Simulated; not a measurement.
Run this with the DFT code, driven from Python and show what comes out.

`run_torsion.py`
```python
"""Rigid torsion scan of CH3BBrCl."""

import dft as az
from ase import Atoms

params = {
    "basis": "def2-SVP",
    "functional": "pbe0",
    "force_tol": 0.02,
    "level": "MP2",
}

atoms = Atoms(["C", "B", "Cl", "Br", "H", "H", "H"], positions=[
    (0.0731, 0.7441, 0.0335),
    (-0.0118, -0.8003, -0.0012),
    (1.1283, -1.7668, 1.0307),
    (-1.2491, -1.7406, -1.1703),
    (0.8129, 1.1361, 0.7023),
    (0.2424, 1.1836, -0.9993),
    (-0.9345, 1.176, 0.3585),
])

# start the scan from a relaxed geometry
first = az.Crystal.molecule_from_ase(atoms).calculation()
first = first.basis(gaussian=params["basis"])
first = first.functional(params["functional"])
first = first.relax(force_tolerance=params["force_tol"], max_steps=80)
atoms.positions = first.run(threads=1).report["positions_ang"]

start = atoms.get_dihedral(4, 0, 1, 2)
energies = {}
for turn in range(0, 360, 30):
    turned = atoms.copy()
    turned.set_dihedral(4, 0, 1, 2, start + turn, indices=[1, 2, 3])
    base = (
        az.Crystal.molecule_from_ase(turned).calculation()
        .basis(gaussian=params["basis"])
        .correlation(params["level"])
    )
    energies[round((start + turn) % 360)] = base.run(threads=1).report["free_energy_ev"]
floor = min(energies.values())
print("dihedral H4-C0-B1-Cl2 (deg)   E - E(min) (kcal/mol)")
for angle, e in sorted(energies.items()):
    print(f"{angle:8d} {23.060548 * (e - floor):14.3f}  " + "#" * int(30 * (e - floor) / max(max(energies.values()) - floor, 1e-9)))
```

```console
$ python run_torsion.py
dihedral H4-C0-B1-Cl2 (deg)   E - E(min) (kcal/mol)
       1          0.000
      31          0.277  ##########
      61          0.708  ##########################
      91          0.786  #############################
     121          0.531  ###################
     151          0.272  ##########
     181          0.160  #####
     211          0.252  #########
     241          0.517  ###################
     271          0.799  ##############################
     301          0.731  ###########################
     331          0.286  ##########
```

What to keep in mind:
- The scan is rigid and the energies are electronic, in a modest basis. With rigid groups the curve can differ much from the relaxed path, the start wasn't checked as a minimum of this torsion, and equivalent turns needn't return to the same energy.
- The start is relaxed with a density functional and scanned with the wavefunction method, so it isn't exactly that method's minimum.
- By the engine's processor time: 40 s on 1 thread of Intel(R) Xeon(R) Processor @ 2.30GHz (shared host), peak memory 0.32 GiB.
